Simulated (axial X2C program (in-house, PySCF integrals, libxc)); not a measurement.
# A two-component session on RaBe: properties at the nuclei

Aim: properties at the nuclei of RaBe, with spin–orbit coupling in the Hamiltonian from the start.

Program: an in-house X2C program for linear molecules on PySCF integrals. Level of theory: two-component X2C with atomic mean-field terms, Ra dyall-cv3z, Be dyall-cv3z. These are calculated values, not measurements.

### 1 Set-up

The input, task.json:

```json
{"zs": [88, 4], "q": 0, "bas": ["dyall-cv3z", "dyall-cv3z"], "r0": 3.03, "levels": ["PBE0", "HF", "LDA", "B3LYP", "r2SCAN"], "nst": 3}
```

Keys: zs atomic numbers; q charge; bas basis sets; r0 starting distance in Å; levels methods (HF also brings MP2); nst determinants followed.

Launch:

```sh
$ python soeom.py task.json out
```

Nuclei are Gaussian, cores are contracted, and the Gaunt term is on.

### 2 Expectation values, lowest determinant

R = 3.826 Å. State: Ω = 0 (closed shell).

Output of the PBE0 run:

```text
two-component X2C + atomic mean field  PBE0
basis functions 233  fitting functions 1187  grid points 5087
iter        total energy     max residual
   1     -25013.981183482     7.41e-05
   2     -25013.981183483     2.28e-06
converged
one-electron -34098.24467148  Coulomb 9512.18714827  exact exchange -110.92534246  xc functional -339.66242278  nuclear repulsion 48.68540989  atomic mean-field constant -26.02130492
```

The highest occupied spinor is 70% Ra s, 20% Be p, 5% Be s.

| level | qzz Ra (a.u.) | qzz Be (a.u.) | μ (D) |
| --- | --- | --- | --- |
| PBE0 | -0.87 | -0.03 | -1.21 |
| HF | -0.67 | -0.01 | 0.78 |
| LDA | -1.01 | -0.04 | -1.61 |
| B3LYP | -0.87 | -0.04 | -1.20 |
| r2SCAN | -1.10 | -0.04 | -1.35 |

Eeff is the effective electric field on the electron dipole moment in this Ω state and Ws the scalar–pseudoscalar constant (defined with the proton number Z and per Ω); A∥ is the parallel hyperfine constant, which follows by multiplying with the nuclear g factor gI = μI/(I μN); qzz is the electric field gradient, eQq0 = 234.96 MHz × Q/barn × qzz; μ is positive if Be is the positive end. The operators were transformed with the bare-nucleus X2C matrices.

### 3 Expectation values, a higher determinant

R = 3.826 Å. State: Ω = 1 (unpaired: 2 × ω = 1/2), 0.83 eV above the lowest in the PBE0 search for states (made at or near this distance, with looser thresholds).

Output of the PBE0 run:

```text
two-component X2C + atomic mean field  PBE0
basis functions 233  fitting functions 1187  grid points 5087
iter        total energy     max residual
   1     -25013.950726936     4.62e-05
   2     -25013.950726937     2.52e-06
converged
one-electron -34098.20358764  Coulomb 9512.22819432  exact exchange -110.94035339  xc functional -339.69908520  nuclear repulsion 48.68540989  atomic mean-field constant -26.02130492
```

The highest occupied spinor is 49% Be p, 41% Ra d, 4% Ra s.

| level | Eeff magnitude (GV/cm) | Ws magnitude Ra (kHz) | A∥/gI Ra (MHz) | qzz Ra (a.u.) | A∥/gI Be (MHz) | qzz Be (a.u.) | μ (D) |
| --- | --- | --- | --- | --- | --- | --- | --- |
| PBE0 | 32.8 | 42.8 | 6300 | -2.81 | 38 | -0.11 | -6.87 |
| HF | 40.1 | 52.4 | 5980 | -4.71 | 53 | -0.11 | -6.65 |
| LDA | 32.6 | 43.3 | 6180 | -2.46 | 49.9 | -0.11 | -5.72 |
| B3LYP | 35 | 46.2 | 6320 | -2.68 | 50 | -0.12 | -6.73 |
| r2SCAN | 32.3 | 42.5 | 6510 | -2.72 | 41.7 | -0.11 | -6.02 |

### 4 Expectation values, a higher determinant

R = 3.826 Å. State: Ω = 2 (unpaired: ω = 1/2, ω = 3/2), 1.00 eV above the lowest in the PBE0 search for states (made at or near this distance, with looser thresholds).

Output of the PBE0 run:

```text
two-component X2C + atomic mean field  PBE0
basis functions 233  fitting functions 1187  grid points 5087
iter        total energy     max residual
   1     -25013.944332680     3.64e-05
   2     -25013.944332680     1.99e-06
converged
one-electron -34097.63454754  Coulomb 9511.63340802  exact exchange -110.93123743  xc functional -339.67606071  nuclear repulsion 48.68540989  atomic mean-field constant -26.02130492
```

The highest occupied spinor is 51% Be p, 44% Ra d, 4% Ra p.

| level | Eeff magnitude (GV/cm) | Ws magnitude Ra (kHz) | A∥/gI Ra (MHz) | qzz Ra (a.u.) | A∥/gI Be (MHz) | qzz Be (a.u.) | μ (D) |
| --- | --- | --- | --- | --- | --- | --- | --- |
| PBE0 | 35.4 | 23.8 | 3290 | -1.54 | 16.7 | 0.03 | -5.90 |
| HF | 67.1 | 45.6 | 2920 | -2.13 | 41.6 | 0.02 | -7.86 |
| LDA | 30.2 | 20.3 | 3220 | -1.57 | 22 | 0.03 | -5.43 |
| B3LYP | 36.5 | 24.6 | 3360 | -1.58 | 20.8 | 0.03 | -5.74 |
| r2SCAN | 34.8 | 23.6 | 3280 | -1.65 | 21 | 0.01 | -5.52 |

### 5 Results

| quantity | value |
| --- | --- |
| lowest state | Ω = 0 (closed shell) |
| qzz Ra (a.u.), PBE0 | -0.87 |
| qzz Be (a.u.), PBE0 | -0.03 |
| μ (D), PBE0 | -1.21 |
| higher state | Ω = 1 (unpaired: 2 × ω = 1/2) |
| Eeff magnitude (GV/cm), PBE0, higher state | 32.8 |
| Ws magnitude Ra (kHz), PBE0, higher state | 42.8 |
| A∥/gI Ra (MHz), PBE0, higher state | 6300 |
| qzz Ra (a.u.), PBE0, higher state | -2.81 |
| higher state | Ω = 2 (unpaired: ω = 1/2, ω = 3/2) |
| Eeff magnitude (GV/cm), PBE0, higher state | 35.4 |
| Ws magnitude Ra (kHz), PBE0, higher state | 23.8 |
| A∥/gI Ra (MHz), PBE0, higher state | 3290 |
| qzz Ra (a.u.), PBE0, higher state | -1.54 |

The expectation values come from single determinants. Eeff is the effective electric field on the electron dipole moment in this Ω state and Ws the scalar–pseudoscalar constant (defined with the proton number Z and per Ω); A∥ is the parallel hyperfine constant, which follows by multiplying with the nuclear g factor gI = μI/(I μN); qzz is the electric field gradient, eQq0 = 234.96 MHz × Q/barn × qzz; μ is positive if Be is the positive end. The operators were transformed with the bare-nucleus X2C matrices.

Run times: 3 timed runs behind this (inputs of 2 atoms) needed 2.9 to 5.6 s of wall time each, on one thread of Arm Neoverse V2. The hosts were shared with other jobs.
